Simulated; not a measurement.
# ThP (WC type): from the first guess to the electronic structure

Task: find the zero-pressure cell of ThP (WC type) and describe its electrons. The start comes from a prototype table, not from a measured structure.

Method: DFT PBE, scalar-relativistic, plane waves, PAW.

## (1) Starting point

It takes space group P-6m2 (No. 187, hexagonal). The conventional cell has a = 4.047 Å, b = 4.047 Å, c = 3.950 Å, α = 90.00°, β = 90.00°, γ = 120.00°. Around Th (site symmetry -6m2) lie 6 P at 3.06 Å. Around P (site symmetry -6m2) lie 6 Th at 3.06 Å.

Coordinates:

```cif
data_structure
_symmetry_space_group_name_H-M 'P-6m2'
_symmetry_Int_Tables_number 187
_cell_length_a 4.0469
_cell_length_b 4.0469
_cell_length_c 3.9496
_cell_angle_alpha 90.000
_cell_angle_beta 90.000
_cell_angle_gamma 120.000
_cell_volume 56.02
loop_
_atom_site_label
_atom_site_type_symbol
_atom_site_symmetry_multiplicity
_atom_site_Wyckoff_symbol
_atom_site_fract_x
_atom_site_fract_y
_atom_site_fract_z
_atom_site_occupancy
Th1 Th 1 a 0.00000 0.00000 0.00000 1
P1 P 1 f 0.66667 0.33333 0.50000 1
```

## (2) At the starting volume (PBE, 6×6×6 mesh)

The input, input.yaml:

```yaml
crystal:
  lattice:
    - [4.0469247852, 0.0, 0.0]
    - [-2.0234623926, 3.5047396712, 0.0]
    - [0.0, 0.0, 3.949598089]
  atoms:
    - { symbol: Th, position: [0.0, 0.0, 0.0] }
    - { symbol: P, position: [0.6666666667, 0.3333333333, 0.5] }
basis:
  ecutwfc: 420
  ecutrho_ratio: 4
kpoints:
  mp_grid: { grid: [6, 6, 6] }
hamiltonian:
  xc: pbe
scf:
  occupations: { method: gaussian, width: 0.05 }
output:
  forces: true
  stress: true
  eigenvalues: true
```

The program printed, shortened:

```text
Warning: RAYON_NUM_THREADS=2 ignored (pool sized by the plan → 2); use --threads N
[...]
Pseudopotentials: kind: paw
Pseudopotential: Th, paw, valence charge 12, recommended cutoff 420 eV (normal), Th.paw
Pseudopotential: P, paw, valence charge 5, recommended cutoff 420 eV (normal), P.paw
Functional definition: PBE
[...]
Crystal: 2 atoms, lattice volume = 56.019 Å³
Basis set: ecut = 420 eV, 1117 PW (Γ), exchange–correlation on 60×60×54 points (8 copies of the dense FFT grid, shifted against one another)
Bands: 13, of which v1, the nominal top of the filled ones, is band 9 counted from 1 (8 counted from 0)
Symmetry: 12 space group operations
Space group: P-6m2 (ITA 187), of the structure as read, at distance tolerance 3.8e-5 Å
k-points: 28 of 216 (time reversal used)
[...]
SCF iter   1: F=—  HF=-13991.704058 eV  |F-HF|=—  |Δ(HF+E_count)|=         —  Δρ=6.60e-3  dr2=1.44e-2  ethr=1.77e-3  ⟨swp⟩=5.3  Hψ=1966  notcnv=0
[...]
SCF iter   6: F=-13991.708349 eV  HF=-13991.708349 eV  |F-HF|=2.24e-9  |Δ(HF+E_count)|=   4.78e-7  Δρ=1.05e-5  dr2=4.83e-8  ethr=5.88e-10  ⟨swp⟩=9.1  Hψ=2124  notcnv=0
[...]
SCF converged after 6 iterations
Free energy (F): -13991.708349 eV
[...]
E sigma→0 (E₀):  -13991.705608 eV
Entropy (-TS):   -0.005484 eV (-2.742 meV/atom)
Fermi energy:    11.243906 eV
[...]
--- Forces (eV/Å), atoms counted from 1 ---
  atom   1  Th     0.00000000    -0.00000000    -0.00000000
  atom   2  P     -0.00000000     0.00000000     0.00000000
[...]
--- Stress (GPa, compression-positive) ---
       -6.732742      -0.000000      -0.000000
        0.000000      -6.732742      -0.000000
       -0.000000      -0.000000     -11.250329
  P = ⅓ Tr σ = -8.2386 GPa (-82.386 kbar)
--- Band table (eV; the first three rows and the last of 28) ---
  k-point 0: bands = ["-28.6480", "-6.2667", "-6.2667", "-6.2333", "0.7382", "9.4903", "9.4903", "9.8154", "10.3200", "11.6362", "12.8151", "12.8151", "12.9443"]
[...]
```

Run time: 1.4 s. Hardware: 2 threads of an x86-64 CPU, shared host; peak memory 0.46 GiB.

Read off: volume 28.009 Å³/atom, pressure -8.24 GPa, a metal on this mesh.

## (3) Shape and atoms relaxed at this volume (PBE, 6×6×6 mesh)

Edit input.yaml of step 2 so:

```diff
@@ -21 +21,5 @@
   eigenvalues: true
+relax:
+  f_tol: 0.04
+  max_steps: 40
+  cell: { stress_tol: 0.4, fix: [volume] }
```

The program printed:

```text
Warning: RAYON_NUM_THREADS=2 ignored (pool sized by the plan → 2); use --threads N
Engine: dft, x86_64-unknown-linux-gnu
Pseudopotentials: kind: paw
Pseudopotential: Th, paw, valence charge 12, recommended cutoff 420 eV (normal), Th.paw
Pseudopotential: P, paw, valence charge 5, recommended cutoff 420 eV (normal), P.paw
Functional definition: PBE
  parameter kappa = 0.804
  parameter beta = 0.06672455060314922
  exchange = pbe_x(kappa = kappa, mu = beta*pi^2/3)
  correlation = pbe_c(beta = beta)
Crystal: 2 atoms, lattice volume = 56.019 Å³
Basis set: ecut = 420 eV, 1117 PW (Γ), exchange–correlation on 60×60×54 points (8 copies of the dense FFT grid, shifted against one another)
Bands: 13, of which v1, the nominal top of the filled ones, is band 9 counted from 1 (8 counted from 0)
Symmetry: 12 space group operations
Space group: P-6m2 (ITA 187), of the structure as read, at distance tolerance 3.8e-5 Å
k-points: 28 of 216 (time reversal used)
Non-local potential: Th, projectors of the file, l = 0: 3, l = 1: 2, l = 2: 2, l = 3: 3
Non-local potential: P, projectors of the file, l = 0: 2, l = 1: 2, l = 2: 2
PAW form: soft (Blöchl's): semilocal exchange-correlation on the pseudo side does not see the compensation charge
PAW one-centre angular grid: Th, 590 points (default); XC on 64 Gauss nodes
PAW one-centre angular grid: P, 110 points (default); XC on 64 Gauss nodes
Initial density: superposition of atomic densities (neutral atoms: chi_scale 0, normalization atom), corrected by the library's trained network
Initial wavefunctions: pseudopotential atomic-orbital guess
Functional: x = pbe(κ = 0.804, μ = 0.2195149727645171), c = pbe(β = 0.06672455060314922)
SCF iter   1: F=—  HF=-13991.704058 eV  |F-HF|=—  |Δ(HF+E_count)|=         —  Δρ=6.60e-3  dr2=1.44e-2  ethr=1.77e-3  ⟨swp⟩=5.3  Hψ=1966  notcnv=0
preconditioner: auto → none  [metal: Δε(μ)=0.028 eV  Ē_g=10.815 eV  σ=0.050 eV  W_gap=0.31  n_scr=8 (ndim 8)  ℏωp=19.2 eV  f_vac=0.000  D(μ)=4.51/eV (n_scr^D=58)  sad-step TF]
SCF iter   2: F=—  HF=-13991.706401 eV  |F-HF|=—  |Δ(HF+E_count)|=   2.34e-3  Δρ=3.84e-3  dr2=5.14e-3  ethr=8.50e-5  ⟨swp⟩=2.0  Hψ=691  notcnv=0  defer=10
SCF iter   3: F=—  HF=-13991.708679 eV  |F-HF|=—  |Δ(HF+E_count)|=   2.28e-3  Δρ=9.79e-4  dr2=1.36e-3  ethr=3.02e-5  ⟨swp⟩=2.6  Hψ=543  notcnv=0  defer=10
SCF iter   4: F=—  HF=-13991.708347 eV  |F-HF|=—  |Δ(HF+E_count)|=   3.33e-4  Δρ=2.78e-4  dr2=4.29e-5  ethr=7.99e-6  ⟨swp⟩=2.0  Hψ=488  notcnv=0  defer=10
SCF iter   5: F=—  HF=-13991.708349 eV  |F-HF|=—  |Δ(HF+E_count)|=   2.16e-6  Δρ=4.68e-5  dr2=9.71e-7  ethr=2.52e-7  ⟨swp⟩=2.2  Hψ=508  notcnv=0  defer=10
SCF iter   6: F=-13991.708349 eV  HF=-13991.708349 eV  |F-HF|=2.19e-9  |Δ(HF+E_count)|=   4.77e-7  Δρ=1.05e-5  dr2=4.84e-8  ethr=5.88e-10  ⟨swp⟩=9.1  Hψ=2121  notcnv=0
SCF 1 converged in 6 iterations: F = -13991.708349 eV  dr2 = 4.84e-8
relax step   1: F+E_penalty+E_count = -13991.70834950 eV  Δ(F+E_penalty+E_count) = +0.000e0 eV  max|allowed force component| = 2.683e-16 eV/Å  Δτ_max = 0.0000 Å  P = -8.239 GPa  Ω = 56.019 Å³  fix = [volume]  reactions: volume -8.239 GPa  (6 SCF iters, dr2 threshold 1.00e-7 eV, accepted)
[... 12 lines left out ...]
relax step   2: F+E_penalty+E_count = -13991.72269548 eV  Δ(F+E_penalty+E_count) = -1.435e-2 eV  max|allowed force component| = 3.053e-16 eV/Å  Δτ_max = 0.0000 Å  P = -7.365 GPa  Ω = 56.019 Å³  energy of the carried Pulay correction = +2.615e-5 eV  fix = [volume]  reactions: volume -7.365 GPa  (6 SCF iters, dr2 threshold 2.00e-7 eV, accepted)
[... 8 lines left out ...]
relax step   3: F+E_penalty+E_count = -13991.73179572 eV  Δ(F+E_penalty+E_count) = -9.100e-3 eV  max|allowed force component| = 5.551e-17 eV/Å  Δτ_max = 0.0000 Å  P = -7.727 GPa  Ω = 56.019 Å³  energy of the carried Pulay correction = +1.616e-5 eV  fix = [volume]  reactions: volume -7.727 GPa  (5 SCF iters, dr2 threshold 2.00e-7 eV, accepted)
[... 8 lines left out ...]
relax step   4: F+E_penalty+E_count = -13991.73181159 eV  Δ(F+E_penalty+E_count) = -1.587e-5 eV  max|allowed force component| = 8.327e-17 eV/Å  Δτ_max = 0.0000 Å  P = -7.724 GPa  Ω = 56.019 Å³  fix = [volume]  reactions: volume -7.724 GPa  stress off target by 1.26e-2 GPa on what of the cell is left free  SCF on the basis re-selected at this cell (its energy is not comparable with the rows above)  (4 SCF iters)
basis re-selected at this cell: Δ(F+E_penalty+E_count) = -1.587e-5 eV, ΔP = +0.002 GPa vs the last step (what re-selecting the basis moved, of the pressure what is left beyond the Pulay correction that the steps carried, after the strain that the cell walked since its last selection, with what the two solves' SCF thresholds leave and, on support functions, any second-order correction that the steps lacked; it is no measure of the basis error at this ecutwfc). This SCF's stress stands 1.26e-2 GPa from its target on what of the cell is left free (relax.cell.stress_tol is 4.00e-1 GPa) and its largest allowed force component is 8.33e-17 eV/Å (relax.f_tol is 4.00e-2 eV/Å): within both
SCF converged after 4 iterations
Free energy (F): -13991.731812 eV
Harris-Foulkes:  -13991.731812 eV  (|F-HF|=1.55e-10)
Internal energy: -13991.726077 eV  (E = F + TS)
E sigma→0 (E₀):  -13991.728944 eV
Entropy (-TS):   -0.005734 eV (-2.867 meV/atom)
Fermi energy:    11.308737 eV
--- Per-component energies (eV) ---
  E_band       = -29.542808
  E_kinetic    = 291.378508
  E_local      = -457.565907  (includes V_loc(G=0)·N_el)
  E_nonlocal   = 190.841705
  E_hartree    = 117.933164
  E_xc         = -449.181943
  E_vxc        = -236.726550  (∫ρ·V_xc dr)
  E_paw        = -12617.318913  (= ΣΔE_a)
  E_vpaw       = -53.337091  (= ΣTr[D̂ρ^β])
  E_aug_tail   = 0.000003  (compensation charges beyond the density's cutoff)
  E_ewald      = -1067.812695
  E_smearing   = -0.005734  (= −TS)
  E_closure    = 0.000000  (closes the sum)
  Σ components = -13991.731812   (vs F -13991.731812, Δ=0.00e0)
--- Forces (eV/Å), atoms counted from 1 ---
  atom   1  Th    -0.00000000     0.00000000    -0.00000000
  atom   2  P     -0.00000000    -0.00000000     0.00000000
  max |Σ_I F_I| component: 1.30e-16 eV/Å
--- Stress (GPa, compression-positive) ---
       -7.717968       0.000000      -0.000000
        0.000000      -7.717968      -0.000000
       -0.000000      -0.000000      -7.736852
  P = ⅓ Tr σ = -7.7243 GPa (-77.243 kbar)
--- Band table (eV; the first three rows and the last of 28) ---
  k-point 0: bands = ["-28.6194", "-6.2952", "-6.2952", "-6.1110", "0.7170", "9.2848", "9.2848", "9.9240", "10.5149", "11.5942", "12.7749", "12.7749", "13.0052"]
  k-point 1: bands = ["-28.6113", "-6.3589", "-6.2742", "-6.2742", "1.1139", "8.8359", "9.3550", "9.3550", "11.1055", "11.7871", "12.5565", "12.5565", "12.9914"]
  k-point 2: bands = ["-28.5951", "-6.7996", "-6.2316", "-6.2316", "1.9760", "7.1911", "9.4644", "9.4644", "11.9588", "12.1952", "12.1952", "12.3426", "12.8909"]
  k-point 27: bands = ["-28.5582", "-6.7385", "-6.6498", "-6.5846", "1.6807", "7.2867", "8.3676", "10.4191", "12.1749", "12.3622", "12.8320", "12.9787", "13.3414"]
--- Relaxed structure (3 steps of the walk, 3 accepted, 1 SCFs on fresh bases) ---
  F+E_penalty+E_count = -13991.73181159 eV   max|allowed force component| = 8.327e-17 eV/Å   (the final SCF, on the basis selected at the relaxed cell)
  cell:  # Å, volume = 56.0188 Å³
    - [4.108522886723387, 0.0, -6.789947712736319e-35]
    - [-2.0542614433616935, 3.5580851919322285, -9.723651726588088e-19]
    - [-6.62665256558811e-35, -1.0957879865681923e-18, 3.832055131008365]
  atoms:
    - { symbol: Th, position: [-3.700743415524895e-17, -1.143004804964774e-32, -9.102367249810667e-34] }
    - { symbol: P, position: [0.6666666666666665, 0.33333333333333337, 0.5] }
```

Run time: 7.3 s. Hardware: 2 threads of an x86-64 CPU, shared host; peak memory 0.48 GiB.

Step by step:

| step | energy from step 1 (meV/atom) | largest force component (eV/Å) | pressure (GPa) | volume (Å³/atom) |
| --- | --- | --- | --- | --- |
| 1 | 0.0 | 0.000 | -8.24 | 28.009 |
| 2 | -7.2 | 0.000 | -7.37 | 28.009 |
| 3 | -11.7 | 0.000 | -7.73 | 28.009 |
| 4 | -11.7 | 0.000 | -7.72 | 28.009 |

Step 1 is the start. Step 4 repeats the geometry before it on a plane-wave basis chosen anew for the final cell, which leaves the energy as it was.

Result: volume 28.009 Å³/atom, pressure -7.72 GPa, no gap.

## (4) Stepping to 26.609 Å³/atom, shape and atoms relaxed (PBE, 6×6×6 mesh)

Edit input.yaml of step 3 so:

```diff
@@ -2,5 +2,5 @@
   lattice:
-    - [4.0469247852, 0.0, 0.0]
-    - [-2.0234623926, 3.5047396712, 0.0]
-    - [0.0, 0.0, 3.949598089]
+    - [4.0388734503, 0.0, 0.0]
+    - [-2.0194367252, 3.4977670106, 0.0]
+    - [0.0, 0.0, 3.7670924942]
   atoms:
```

The program printed:

```text
Warning: RAYON_NUM_THREADS=2 ignored (pool sized by the plan → 2); use --threads N
Engine: dft, x86_64-unknown-linux-gnu
Pseudopotentials: kind: paw
Pseudopotential: Th, paw, valence charge 12, recommended cutoff 420 eV (normal), Th.paw
Pseudopotential: P, paw, valence charge 5, recommended cutoff 420 eV (normal), P.paw
Functional definition: PBE
  parameter kappa = 0.804
  parameter beta = 0.06672455060314922
  exchange = pbe_x(kappa = kappa, mu = beta*pi^2/3)
  correlation = pbe_c(beta = beta)
Crystal: 2 atoms, lattice volume = 53.218 Å³
Basis set: ecut = 420 eV, 1021 PW (Γ), exchange–correlation on 54×54×54 points (8 copies of the dense FFT grid, shifted against one another)
Bands: 13, of which v1, the nominal top of the filled ones, is band 9 counted from 1 (8 counted from 0)
Symmetry: 12 space group operations
Space group: P-6m2 (ITA 187), of the structure as read, at distance tolerance 3.8e-5 Å
k-points: 28 of 216 (time reversal used)
Non-local potential: Th, projectors of the file, l = 0: 3, l = 1: 2, l = 2: 2, l = 3: 3
Non-local potential: P, projectors of the file, l = 0: 2, l = 1: 2, l = 2: 2
PAW form: soft (Blöchl's): semilocal exchange-correlation on the pseudo side does not see the compensation charge
PAW one-centre angular grid: Th, 590 points (default); XC on 64 Gauss nodes
PAW one-centre angular grid: P, 110 points (default); XC on 64 Gauss nodes
Initial density: superposition of atomic densities (neutral atoms: chi_scale 0, normalization atom), corrected by the library's trained network
Initial wavefunctions: pseudopotential atomic-orbital guess
Functional: x = pbe(κ = 0.804, μ = 0.2195149727645171), c = pbe(β = 0.06672455060314922)
SCF iter   1: F=—  HF=-13991.831559 eV  |F-HF|=—  |Δ(HF+E_count)|=         —  Δρ=6.87e-3  dr2=1.55e-2  ethr=1.77e-3  ⟨swp⟩=5.6  Hψ=1986  notcnv=0
preconditioner: auto → none  [metal: Δε(μ)=0.049 eV  Ē_g=10.887 eV  σ=0.050 eV  W_gap=0.49  n_scr=8 (ndim 8)  ℏωp=19.7 eV  f_vac=0.000  D(μ)=3.64/eV (n_scr^D=28)  sad-step TF]
SCF iter   2: F=—  HF=-13991.833664 eV  |F-HF|=—  |Δ(HF+E_count)|=   2.11e-3  Δρ=4.04e-3  dr2=5.81e-3  ethr=9.12e-5  ⟨swp⟩=2.1  Hψ=698  notcnv=0  defer=9
SCF iter   3: F=—  HF=-13991.835714 eV  |F-HF|=—  |Δ(HF+E_count)|=   2.05e-3  Δρ=8.60e-4  dr2=9.72e-4  ethr=3.42e-5  ⟨swp⟩=2.2  Hψ=490  notcnv=0  defer=9
SCF iter   4: F=—  HF=-13991.835464 eV  |F-HF|=—  |Δ(HF+E_count)|=   2.50e-4  Δρ=2.76e-4  dr2=4.52e-5  ethr=5.72e-6  ⟨swp⟩=2.0  Hψ=489  notcnv=0  defer=9
SCF iter   5: F=—  HF=-13991.835469 eV  |F-HF|=—  |Δ(HF+E_count)|=   4.79e-6  Δρ=5.54e-5  dr2=1.34e-6  ethr=2.66e-7  ⟨swp⟩=2.2  Hψ=503  notcnv=0  defer=9
SCF iter   6: F=-13991.835470 eV  HF=-13991.835470 eV  |F-HF|=1.16e-8  |Δ(HF+E_count)|=   6.36e-7  Δρ=9.49e-6  dr2=2.97e-8  ethr=5.88e-10  ⟨swp⟩=7.0  Hψ=2184  notcnv=0
SCF 1 converged in 6 iterations: F = -13991.835470 eV  dr2 = 2.97e-8
relax step   1: F+E_penalty+E_count = -13991.83546954 eV  Δ(F+E_penalty+E_count) = +0.000e0 eV  max|allowed force component| = 1.295e-16 eV/Å  Δτ_max = 0.0000 Å  P = -3.960 GPa  Ω = 53.218 Å³  fix = [volume]  reactions: volume -3.960 GPa  (6 SCF iters, dr2 threshold 1.00e-7 eV, accepted)
[... 10 lines left out ...]
relax step   2: F+E_penalty+E_count = -13991.83583977 eV  Δ(F+E_penalty+E_count) = -3.702e-4 eV  max|allowed force component| = 8.327e-17 eV/Å  Δτ_max = 0.0000 Å  P = -4.200 GPa  Ω = 53.218 Å³  energy of the carried Pulay correction = -8.222e-6 eV  fix = [volume]  reactions: volume -4.200 GPa  (5 SCF iters, dr2 threshold 2.00e-7 eV, accepted)
[... 8 lines left out ...]
relax step   3: F+E_penalty+E_count = -13991.83652560 eV  Δ(F+E_penalty+E_count) = -6.858e-4 eV  max|allowed force component| = 9.714e-17 eV/Å  Δτ_max = 0.0000 Å  P = -4.095 GPa  Ω = 53.218 Å³  energy of the carried Pulay correction = -4.571e-6 eV  fix = [volume]  reactions: volume -4.095 GPa  (5 SCF iters, dr2 threshold 2.00e-7 eV, accepted)
[... 8 lines left out ...]
relax step   4: F+E_penalty+E_count = -13991.83652674 eV  Δ(F+E_penalty+E_count) = -1.142e-6 eV  max|allowed force component| = 6.476e-17 eV/Å  Δτ_max = 0.0000 Å  P = -4.095 GPa  Ω = 53.218 Å³  fix = [volume]  reactions: volume -4.095 GPa  stress off target by 2.33e-3 GPa on what of the cell is left free  SCF on the basis re-selected at this cell (its energy is not comparable with the rows above)  (4 SCF iters)
basis re-selected at this cell: Δ(F+E_penalty+E_count) = -1.142e-6 eV, ΔP = +0.000 GPa vs the last step (what re-selecting the basis moved, of the pressure what is left beyond the Pulay correction that the steps carried, after the strain that the cell walked since its last selection, with what the two solves' SCF thresholds leave and, on support functions, any second-order correction that the steps lacked; it is no measure of the basis error at this ecutwfc). This SCF's stress stands 2.33e-3 GPa from its target on what of the cell is left free (relax.cell.stress_tol is 4.00e-1 GPa) and its largest allowed force component is 6.48e-17 eV/Å (relax.f_tol is 4.00e-2 eV/Å): within both
SCF converged after 4 iterations
Free energy (F): -13991.836527 eV
Harris-Foulkes:  -13991.836527 eV  (|F-HF|=0.00e0)
Internal energy: -13991.831054 eV  (E = F + TS)
E sigma→0 (E₀):  -13991.833791 eV
Entropy (-TS):   -0.005472 eV (-2.736 meV/atom)
Fermi energy:    12.002419 eV
--- Per-component energies (eV) ---
  E_band       = -16.995291
  E_kinetic    = 293.749879
  E_local      = -434.618303  (includes V_loc(G=0)·N_el)
  E_nonlocal   = 191.230519
  E_hartree    = 112.060132
  E_xc         = -450.180961
  E_vxc        = -238.064971  (∫ρ·V_xc dr)
  E_paw        = -12617.443721  (= ΣΔE_a)
  E_vpaw       = -53.412661  (= ΣTr[D̂ρ^β])
  E_aug_tail   = 0.000003  (compensation charges beyond the density's cutoff)
  E_ewald      = -1086.628602
  E_smearing   = -0.005472  (= −TS)
  E_closure    = -0.000000  (closes the sum)
  Σ components = -13991.836527   (vs F -13991.836527, Δ=0.00e0)
--- Forces (eV/Å), atoms counted from 1 ---
  atom   1  Th     0.00000000     0.00000000    -0.00000000
  atom   2  P     -0.00000000    -0.00000000     0.00000000
  max |Σ_I F_I| component: 1.85e-17 eV/Å
--- Stress (GPa, compression-positive) ---
       -4.093856      -0.000000       0.000000
       -0.000000      -4.093856      -0.000000
        0.000000      -0.000000      -4.097354
  P = ⅓ Tr σ = -4.0950 GPa (-40.950 kbar)
--- Band table (eV; the first three rows and the last of 28) ---
  k-point 0: bands = ["-27.7369", "-5.4063", "-5.4063", "-5.2598", "1.2625", "9.9581", "9.9581", "10.4979", "11.2203", "12.3466", "13.5900", "13.5900", "13.8314"]
  k-point 1: bands = ["-27.7274", "-5.5498", "-5.3823", "-5.3823", "1.7125", "9.4848", "10.0295", "10.0295", "11.7654", "12.5256", "13.3280", "13.3280", "13.8237"]
  k-point 2: bands = ["-27.7082", "-6.0548", "-5.3336", "-5.3336", "2.6796", "7.8019", "10.1393", "10.1393", "12.6836", "12.9224", "12.9224", "13.0955", "13.7054"]
  k-point 27: bands = ["-27.6598", "-5.9495", "-5.8545", "-5.7708", "2.2670", "7.7877", "9.0760", "11.2305", "12.9432", "13.1463", "13.6625", "13.8388", "14.2318"]
--- Relaxed structure (3 steps of the walk, 3 accepted, 1 SCFs on fresh bases) ---
  F+E_penalty+E_count = -13991.83652674 eV   max|allowed force component| = 6.476e-17 eV/Å   (the final SCF, on the basis selected at the relaxed cell)
  cell:  # Å, volume = 53.2179 Å³
    - [4.025871700873372, 2.8774539003865752e-11, -2.413584960957118e-19]
    - [-2.0129358504616057, 3.4865071653188195, 1.2067924804935179e-19]
    - [-2.251171744412937e-19, 2.05742031616133e-33, 3.7914638035500574]
  atoms:
    - { symbol: Th, position: [-3.7007434155248937e-17, 1.3214807767922371e-33, 2.68673071042005e-34] }
    - { symbol: P, position: [0.6666666666666666, 0.33333333333333337, 0.5] }
```

Wall time 7.1 s (2 threads of an x86-64 CPU, shared host); peak memory 0.48 GiB.

How the relaxation went:

```
step  energy from step 1 (meV/atom)  largest force component (eV/Å)  pressure (GPa)  volume (Å³/atom)
   1                            0.0                           0.000           -3.96            26.609
   2                           -0.2                           0.000           -4.20            26.609
   3                           -0.5                           0.000           -4.10            26.609
   4                           -0.5                           0.000           -4.10            26.609
```

Step 1 is the start. Step 4 repeats the geometry before it on a plane-wave basis chosen anew for the final cell, which leaves the energy as it was.

In short: volume 26.609 Å³/atom, pressure -4.10 GPa, metallic.

(Part 1 of 2 ends here.)
